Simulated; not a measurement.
# SiGe3: relaxing cell and atoms

Aim: for SiGe3, one run (relaxing cell and atoms).

Computed with an electronic-structure code (DFT PBE, scalar-relativistic, plane waves, PAW, unless a step's input says otherwise).

**1. Starting point**

The structure is trigonal, space group R-3m (No. 166). Conventional cell: a = 7.849 Å, b = 7.849 Å, c = 9.613 Å, α = 90.00°, β = 90.00°, γ = 120.00°. Around Si (site symmetry 3m) lie 3 Ge at 2.40 Å and 1 Si at 2.40 Å. Around Ge (site symmetry m) lie 3 Ge at 2.40 Å and 1 Si at 2.40 Å.

Coordinates:

```xyz
8
Lattice="5.5500 0.0000 0.0000 0.0000 5.5500 0.0000 0.0000 0.0000 5.5500" Properties=species:S:1:pos:R:3 pbc="T T T"
Si    0.0000    0.0000    0.0000
Ge    0.0000    2.7750    2.7750
Ge    2.7750    0.0000    2.7750
Ge    2.7750    2.7750    0.0000
Ge    1.3875    1.3875    1.3875
Ge    1.3875    4.1625    4.1625
Si    4.1625    1.3875    4.1625
Ge    4.1625    4.1625    1.3875
```

**2. Relaxing cell and atoms: SiGe3, no spin**

Contents of input.yaml:

```yaml
crystal:
  lattice:
    - [5.55, 0.0, 0.0]
    - [0.0, 5.55, 0.0]
    - [0.0, 0.0, 5.55]
  atoms:
    - { symbol: Si, position: [0.0, 0.0, 0.0] }
    - { symbol: Ge, position: [0.0, 0.5, 0.5] }
    - { symbol: Ge, position: [0.5, 0.0, 0.5] }
    - { symbol: Ge, position: [0.5, 0.5, 0.0] }
    - { symbol: Ge, position: [0.25, 0.25, 0.25] }
    - { symbol: Ge, position: [0.25, 0.75, 0.75] }
    - { symbol: Si, position: [0.75, 0.25, 0.75] }
    - { symbol: Ge, position: [0.75, 0.75, 0.25] }
scf:
  occupations: { method: gaussian, width: 0.02 }
output:
  forces: true
  stress: true
  eigenvalues: true
  write_density: true
  write_potential: true
  elf: true
  volumetric_format: npy
kpoints:
  mp_grid: { grid: [6, 6, 6] }
hamiltonian:
  xc: pbe
relax:
  f_tol: 0.01
  adjacent_minimum: "off"
  cell: { stress_tol: 0.03, fix: [shape] }
```

Command:

```
$ dft run input.yaml --threads 4 --pin off --max-ram 12288MiB --backend cpu --events-out ev --progress --plain --runs-dir out
```

Standard output:

```text
Warning: RAYON_NUM_THREADS=4 ignored (pool sized by the plan → 4); use --threads N
Engine: dft, aarch64-unknown-linux-gnu
Pseudopotentials: kind: paw
Pseudopotential: Si, paw, valence charge 4, recommended cutoff 420 eV (normal), Si.paw
Pseudopotential: Ge, paw, valence charge 14, recommended cutoff 420 eV (normal), Ge.paw
Functional definition: PBE
  parameter kappa = 0.804
  parameter beta = 0.06672455060314922
  exchange = pbe_x(kappa = kappa, mu = beta*pi^2/3)
  correlation = pbe_c(beta = beta)
Crystal: 8 atoms, lattice volume = 170.954 Å³
Basis set: ecut = 420 eV, 3407 PW (Γ), exchange–correlation on 80×80×80 points (8 copies of the dense FFT grid, shifted against one another)
Bands: 56, of which v1, the nominal top of the filled ones, is band 46 counted from 1 (45 counted from 0)
Symmetry: 12 space group operations
Space group: R-3m (ITA 166), of the structure as read, at distance tolerance 5.6e-5 Å
k-points: 32 of 216
Non-local potential: Si, projectors of the file, l = 0: 2, l = 1: 2, l = 2: 2
Non-local potential: Ge, projectors of the file, l = 0: 2, l = 1: 2, l = 2: 3, l = 3: 1
PAW form: soft (Blöchl's): semilocal exchange-correlation on the pseudo side does not see the compensation charge
PAW one-centre angular grid: Si, 110 points (default); XC on 64 Gauss nodes
PAW one-centre angular grid: Ge, 590 points (default); XC on 64 Gauss nodes
Initial density: superposition of atomic densities (neutral atoms: chi_scale 0, normalization atom), corrected by the library's trained network
Initial wavefunctions: pseudopotential atomic-orbital guess
Functional: x = pbe(κ = 0.804, μ = 0.2195149727645171), c = pbe(β = 0.06672455060314922)
SCF iter   1: F=—  HF=-27041.161165 eV  |F-HF|=—  |Δ(HF+E_count)|=         —  Δρ=1.07e-3  dr2=1.83e-3  ethr=1.77e-3  ⟨swp⟩=7.2  Hψ=6916  notcnv=0  defer=1
preconditioner: auto → Resta (q_TF=auto, 2.461 Å⁻¹)  ε∞=2.7  [insulator: Δε(μ)=0.407 eV  Ē_g=21.028 eV  σ=0.020 eV  W_gap=1.00  n_scr=32 (ndim 8)  ℏωp=27.2 eV  f_vac=0.028  D(μ)=0.00/eV (n_scr^D=0)  ε∞_Penn≈2.7]
SCF iter   2: F=—  HF=-27041.158355 eV  |F-HF|=—  |Δ(HF+E_count)|=   2.81e-3  Δρ=7.95e-4  dr2=8.12e-4  ethr=1.99e-6  ⟨swp⟩=2.0  Hψ=3629  notcnv=0  defer=56
SCF iter   3: F=—  HF=-27041.158256 eV  |F-HF|=—  |Δ(HF+E_count)|=   9.92e-5  Δρ=3.86e-4  dr2=2.32e-4  ethr=8.83e-7  ⟨swp⟩=2.0  Hψ=3123  notcnv=0  defer=56
SCF iter   4: F=—  HF=-27041.158364 eV  |F-HF|=—  |Δ(HF+E_count)|=   1.08e-4  Δρ=1.46e-4  dr2=4.05e-5  ethr=2.52e-7  ⟨swp⟩=2.0  Hψ=2157  notcnv=0  defer=56
SCF iter   5: F=—  HF=-27041.158537 eV  |F-HF|=—  |Δ(HF+E_count)|=   1.73e-4  Δρ=8.07e-5  dr2=6.62e-6  ethr=4.40e-8  ⟨swp⟩=2.0  Hψ=2169  notcnv=0  defer=56
SCF iter   6: F=—  HF=-27041.158536 eV  |F-HF|=—  |Δ(HF+E_count)|=   1.64e-6  Δρ=1.93e-5  dr2=3.94e-7  ethr=7.20e-9  ⟨swp⟩=2.0  Hψ=3126  notcnv=0  defer=56
SCF iter   7: F=-27041.158536 eV  HF=-27041.158536 eV  |F-HF|=3.83e-8  |Δ(HF+E_count)|=   9.37e-8  Δρ=5.01e-6  dr2=2.23e-8  ethr=1.09e-10  ⟨swp⟩=12.3  Hψ=13317  notcnv=0
SCF 1 converged in 7 iterations: F = -27041.158536 eV  dr2 = 2.23e-8
relax step   1: F+E_penalty+E_count = -27041.15853563 eV  Δ(F+E_penalty+E_count) = +0.000e0 eV  max|allowed force component| = 2.876e-1 eV/Å  Δτ_max = 0.0000 Å  P = +5.396 GPa  Ω = 170.954 Å³  fix = [alpha, beta, gamma, b/a, c/a]  reactions: alpha +0.031, beta -0.031, gamma +0.031 GPa/rad  (7 SCF iters, dr2 threshold 1.00e-7 eV, accepted)
[... 13 lines left out ...]
relax step   2: F+E_penalty+E_count = -27041.39688186 eV  Δ(F+E_penalty+E_count) = -2.383e-1 eV  max|allowed force component| = 3.246e-2 eV/Å  Δτ_max = 0.0344 Å  P = +0.835 GPa  Ω = 180.739 Å³  energy of the carried Pulay correction = -1.574e-3 eV  fix = [alpha, beta, gamma, b/a, c/a]  reactions: alpha -0.032, beta +0.032, gamma -0.032 GPa/rad  (6 SCF iters, dr2 threshold 8.00e-7 eV, accepted)
[... 9 lines left out ...]
relax step   3: F+E_penalty+E_count = -27041.40270657 eV  Δ(F+E_penalty+E_count) = -5.825e-3 eV  max|allowed force component| = 1.642e-2 eV/Å  Δτ_max = 0.0052 Å  P = +0.038 GPa  Ω = 182.828 Å³  energy of the carried Pulay correction = -1.899e-3 eV  fix = [alpha, beta, gamma, b/a, c/a]  reactions: alpha -0.010, beta +0.010, gamma -0.010 GPa/rad  (5 SCF iters, dr2 threshold 8.00e-7 eV, accepted)
[... 9 lines left out ...]
relax step   4: F+E_penalty+E_count = -27041.40286830 eV  Δ(F+E_penalty+E_count) = -1.617e-4 eV  max|allowed force component| = 4.642e-3 eV/Å  Δτ_max = 0.0015 Å  P = +0.005 GPa  Ω = 182.918 Å³  energy of the carried Pulay correction = -1.913e-3 eV  fix = [alpha, beta, gamma, b/a, c/a]  reactions: alpha -0.026, beta +0.026, gamma -0.026 GPa/rad  (5 SCF iters, dr2 threshold 1.69e-8 eV, accepted)
[... 12 lines left out ...]
relax step   5: F+E_penalty+E_count = -27041.40510711 eV  Δ(F+E_penalty+E_count) = -2.239e-3 eV  max|allowed force component| = 4.593e-3 eV/Å  Δτ_max = 0.0000 Å  P = +0.018 GPa  Ω = 182.918 Å³  fix = [alpha, beta, gamma, b/a, c/a]  reactions: alpha -0.026, beta +0.026, gamma -0.026 GPa/rad  stress off target by 1.81e-2 GPa on what of the cell is left free  SCF on the basis re-selected at this cell (its energy is not comparable with the rows above)  (8 SCF iters)
basis re-selected at this cell: Δ(F+E_penalty+E_count) = -2.239e-3 eV, ΔP = +0.013 GPa vs the last step (what re-selecting the basis moved, of the pressure what is left beyond the Pulay correction that the steps carried, after the strain that the cell walked since its last selection, with what the two solves' SCF thresholds leave and, on support functions, any second-order correction that the steps lacked; it is no measure of the basis error at this ecutwfc). This SCF's stress stands 1.81e-2 GPa from its target on what of the cell is left free (relax.cell.stress_tol is 3.00e-2 GPa) and its largest allowed force component is 4.59e-3 eV/Å (relax.f_tol is 1.00e-2 eV/Å): within both
SCF converged after 8 iterations
Free energy (F): -27041.405107 eV
Harris-Foulkes:  -27041.405107 eV  (|F-HF|=3.64e-11)
Internal energy: -27041.405107 eV  (E = F + TS)
E sigma→0 (E₀):  -27041.405107 eV
Fermi energy:    7.630681 eV
--- Per-component energies (eV) ---
  E_band       = -946.390504
  E_kinetic    = 745.479292
  E_local      = -15974.826928  (includes V_loc(G=0)·N_el)
  E_nonlocal   = 2562.290222
  E_hartree    = 7041.118275
  E_xc         = -561.963656
  E_vxc        = -478.719021  (∫ρ·V_xc dr)
  E_paw        = -13144.751922  (= ΣΔE_a)
  E_vpaw       = -1882.852514  (= ΣTr[D̂ρ^β])
  E_aug_tail   = 0.002172  (compensation charges beyond the density's cutoff)
  E_ewald      = -7708.752562
  E_smearing   = -0.000000  (= −TS)
  E_closure    = -0.000000  (closes the sum)
  Σ components = -27041.405107   (vs F -27041.405107, Δ=0.00e0)
--- Forces (eV/Å), atoms counted from 1 ---
  atom   1  Si     0.00459284    -0.00459284     0.00459284
  atom   2  Ge    -0.00241178    -0.00110482     0.00110482
  atom   3  Ge     0.00110482     0.00241178     0.00110482
  atom   4  Ge     0.00110482    -0.00110482    -0.00241178
  atom   5  Ge    -0.00110482    -0.00241178    -0.00110482
  atom   6  Ge    -0.00110482     0.00110482     0.00241178
  atom   7  Si    -0.00459284     0.00459284    -0.00459284
  atom   8  Ge     0.00241178     0.00110482    -0.00110482
  max |Σ_I F_I| component: 6.51e-18 eV/Å
--- Stress (GPa, compression-positive) ---
        0.018082       0.026168      -0.026168
        0.026168       0.018082       0.026168
       -0.026168       0.026168       0.018082
  P = ⅓ Tr σ = 0.0181 GPa (0.181 kbar)
--- Band table (eV; the first three rows and the last of 32) ---
  k-point 0: bands = ["-17.0881", "-17.0826", "-17.0826", "-17.0756", "-17.0361", "-17.0361", "-17.0155", "-17.0120", "-17.0120", "-16.9897", "-16.9897", "-16.9830", "-16.9305", "-16.9305", "-16.9208", "-16.9208", "-16.9177", "-16.9170", "-16.8827", "-16.8694", "-16.8694", "-16.8604", "-16.8604", "-16.8548", "-16.8345", "-16.8345", "-16.8089", "-16.7953", "-16.7953", "-16.7858", "-4.7507", "-1.0973", "-1.0973", "-1.0944", "-1.0944", "-0.6400", "-0.5830", "4.5569", "4.6143", "4.6143", "4.6893", "4.6893", "4.7354", "7.5286", "7.5286", "7.5519", "7.9714", "8.1582", "8.1582", "8.2163", "8.2163", "8.7064", "8.7118", "10.1039", "10.1039", "10.1065"]
[... 3 lines left out ...]
--- Relaxed structure (4 steps of the walk, 4 accepted, 1 SCFs on fresh bases) ---
  F+E_penalty+E_count = -27041.40510711 eV   max|allowed force component| = 4.593e-3 eV/Å   (the final SCF, on the basis selected at the relaxed cell)
  cell:  # Å, volume = 182.9184 Å³
    - [5.676567550658265, 5.483865947333119e-97, 8.023768624228045e-81]
    - [5.483865947333119e-97, 5.676567550658265, 7.091048486325417e-81]
    - [8.023768624228045e-81, 7.091048486325417e-81, 5.676567550658265]
  atoms:
    - { symbol: Si, position: [-0.003154980691346677, 0.003154980691346677, -0.003154980691346676] }
    - { symbol: Ge, position: [-0.0031627761024146674, 0.4967899455006179, 0.5032100544993819] }
    - { symbol: Ge, position: [0.5032100544993819, 0.0031627761024146683, 0.5032100544993819] }
    - { symbol: Ge, position: [0.5032100544993819, 0.4967899455006179, -0.003162776102414668] }
    - { symbol: Ge, position: [0.24678994550061797, 0.24683722389758528, 0.24678994550061797] }
    - { symbol: Ge, position: [0.24678994550061797, 0.7532100544993819, 0.7531627761024146] }
    - { symbol: Si, position: [0.7531549806913468, 0.24684501930865327, 0.7531549806913468] }
    - { symbol: Ge, position: [0.7531627761024146, 0.7532100544993819, 0.24678994550061797] }
```

Run time: 65 s. Hardware: 4 threads of Arm Neoverse N1, shared host; peak memory 0.71 GiB.

The steps of the relaxation:

| step | E - E(step 1) (eV/cell) | largest force component (eV/Å) | pressure (GPa) | volume (Å³) |
| --- | --- | --- | --- | --- |
| 1 | 0.0000 | 0.2876 | 5.40 | 170.95 |
| 2 | -0.2383 | 0.0325 | 0.84 | 180.74 |
| 3 | -0.2442 | 0.0164 | 0.04 | 182.83 |
| 4 | -0.2443 | 0.0046 | 0.00 | 182.92 |
| 5 | -0.2466 | 0.0046 | 0.02 | 182.92 |

Step 1 is the start. Step 5 repeats the geometry before it on a plane-wave basis chosen anew for that cell, so its energy need not be comparable with the rows above.

Lengths and angles in the start's conventional setting:

|  | before | after | change |
| --- | --- | --- | --- |
| a (Å) | 7.849 | 8.028 | +2.3 % |
| b (Å) | 7.849 | 8.028 | +2.3 % |
| c (Å) | 9.613 | 9.832 | +2.3 % |
| volume (Å³/atom) | 21.37 | 22.86 | +7.0 % |
| shortest distance (Å) | 2.403 | 2.396 | -0.3 % |
| space group (0.01 Å) | R-3m | R-3m | same |

The run keeps the 12 symmetry operations of the start, so it could not have lowered the symmetry.

Axes a, b and c in the maps are those of this run's conventional cell (a, b, c = 8.028, 8.028, 9.832 Å).

Density in a lattice plane of the grid's cell (edges 8.03 and 9.83 Å, at 0.000 of the third edge), which holds Si and Ge.

Values in e/Å³, 12 rows by 10 columns:
```
 0.53  0.26  0.06  0.06  0.27  0.78  0.27  0.06  0.06  0.26
 0.53  0.26  0.06  0.06  0.27  0.83  0.27  0.06  0.06  0.26
 0.06  0.39  0.17  0.17  0.76 49.17  0.76  0.17  0.17  0.39
 0.29  0.28  0.23  0.23  0.32  0.78  0.32  0.23  0.23  0.28
 0.05  0.06  0.10  0.10  0.06  0.06  0.06  0.10  0.10  0.06
 0.01  0.04  0.11  0.12  0.04  0.08  0.04  0.12  0.11  0.04
 0.02  0.07  0.31  0.33  0.08  0.03  0.08  0.33  0.31  0.07
 0.02  0.07  0.31  0.33  0.08  0.03  0.08  0.33  0.31  0.07
 0.03  0.04  0.11  0.11  0.04  0.03  0.04  0.11  0.11  0.04
 0.05  0.06  0.10  0.10  0.06  0.06  0.06  0.10  0.10  0.06
 0.30  0.28  0.23  0.23  0.32  0.71  0.32  0.23  0.23  0.28
 0.05  0.39  0.18  0.17  0.78 54.26  0.78  0.17  0.18  0.39
```
Columns run along the first of these edges and rows up along the second, over one cell in 10 and 12 even steps from the bottom left corner. Atoms in the plane (fractional): Si at (1.00, 1.00), Ge at (0.50, 0.00), Ge at (0.50, 0.75), Si at (1.00, 0.75).

ELF in the same plane.

Ten even steps from ' ' (0.01) to '@' (0.94):
```
++++**++::..::====::..::====::..::++**++
@@@@##--      ::++******++::      --##@@
@@@@##--      --++******++--      --##@@
++++**++::..::====::..::====::..::++**++
++--####++==++++--      --++++==++####--
::++%%%%++==++##==::  ::==##++==++%%%%++
++******======++++==--==++++======******
::::::--------::::::::::::::--------::::
      ..::--::..          ..::--::..    
      ..------..          ..------..    
    ..--++**++==..      ..==++**++--..  
    ::++######++::      ::++######++::  
    ::++######++::      ::++######++::  
    ..--++**++==..      ..==++**++--..  
      ..--==--..          ..--==--..    
      ..::--::..          ..::--::..    
::::::----------::::::::::----------::::
++******======++++==--==++++======******
--++%%%%++==++##==::..::==##++==++%%%%++
++--####++==++++--  ..  --++++==++####--
```
Columns run along the first of these edges and rows up along the second, over one cell in 20 and 20 even steps from the bottom left corner. Atoms in the plane (fractional): Si at (1.00, 1.00), Ge at (0.50, 0.00), Ge at (0.50, 0.75), Si at (1.00, 0.75).

Both are smooth fields of the valence electrons: close to the nuclei they are not physical.

Outside the cores ELF peaks at 0.95 on the Si–Si line, 1.1 Å from Si; 0.92 on the Si–Ge line, 1.0 Å from Si; 0.77 on the Ge–Ge line, 1.2 Å from Ge.

**3. The runs side by side**

| step | volume (Å³/atom) | pressure (GPa) | energy (eV) | gap on the mesh (eV) | time |
| --- | --- | --- | --- | --- | --- |
| 2 | 22.86 | 0.0 | -27041.405 | 0.16 | 65 s |

```
                           quantity                                                                       value
relaxed cell, step 2 (conventional)  a = 8.028 Å, b = 8.028 Å, c = 9.832 Å, α = 90.00°, β = 90.00°, γ = 120.00°
```

**Reading.** The values hold for the settings typed; their convergence was not tested in this session.
